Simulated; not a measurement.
# Sn2Ir: the cost of one run

Method: DFT PBE, scalar-relativistic, plane waves, PAW.

### Step 1. The structure to begin with

Symmetry: Fd-3m, No. 227, cubic system. The conventional cell has a = 8.359 Å, b = 8.359 Å, c = 8.359 Å, α = 90.00°, β = 90.00°, γ = 90.00°. Around Sn (site symmetry -3m) lie 2 Ir at 1.81 Å. Ir (site symmetry -43m) is surrounded by 4 Sn at 1.81 Å.

Coordinates:

```xyz
6
Lattice="0.0000 4.1795 4.1795 4.1795 0.0000 4.1795 4.1795 4.1795 0.0000" Properties=species:S:1:pos:R:3 pbc="T T T"
Sn    5.2243    5.2243    5.2243
Sn    3.1346    3.1346    5.2243
Sn    3.1346    5.2243    3.1346
Sn    5.2243    3.1346    3.1346
Ir    6.2692    6.2692    6.2692
Ir    4.1795    4.1795    4.1795
```

A structure generator made this guess: random cell by space group and Wyckoff sites (Fd-3m, No. 227). The dimensions are guesses.

### Step 2. Probe: one point on a coarse mesh

Contents of input.yaml:

```yaml
crystal:
  lattice:
    - [0.0, 4.17947692, 4.17947692]
    - [4.17947692, 0.0, 4.17947692]
    - [4.17947692, 4.17947692, 0.0]
  atoms:
    - { symbol: Sn, position: [0.625, 0.625, 0.625] }
    - { symbol: Sn, position: [0.625, 0.625, 0.125] }
    - { symbol: Sn, position: [0.625, 0.125, 0.625] }
    - { symbol: Sn, position: [0.125, 0.625, 0.625] }
    - { symbol: Ir, position: [0.75, 0.75, 0.75] }
    - { symbol: Ir, position: [0.5, 0.5, 0.5] }
basis:
  ecutwfc: 420
kpoints:
  mp_grid: { grid: [4, 4, 4] }
hamiltonian:
  xc: pbe
scf:
  occupations: { method: gaussian, width: 0.1 }
  lower_state_search: "off"
output:
  forces: true
  stress: true
  eigenvalues: true
```

Launch:

```bash
> dft run input.yaml --threads 1 --pin off --max-ram 2560MiB --backend cpu --events-out ev --progress --plain --runs-dir out
```

Q: Estimate wall time and peak memory on 1 thread of Intel Xeon 6975P-C (Granite Rapids), shared host.

About 2.8 s, with a peak of 0.46 GiB.
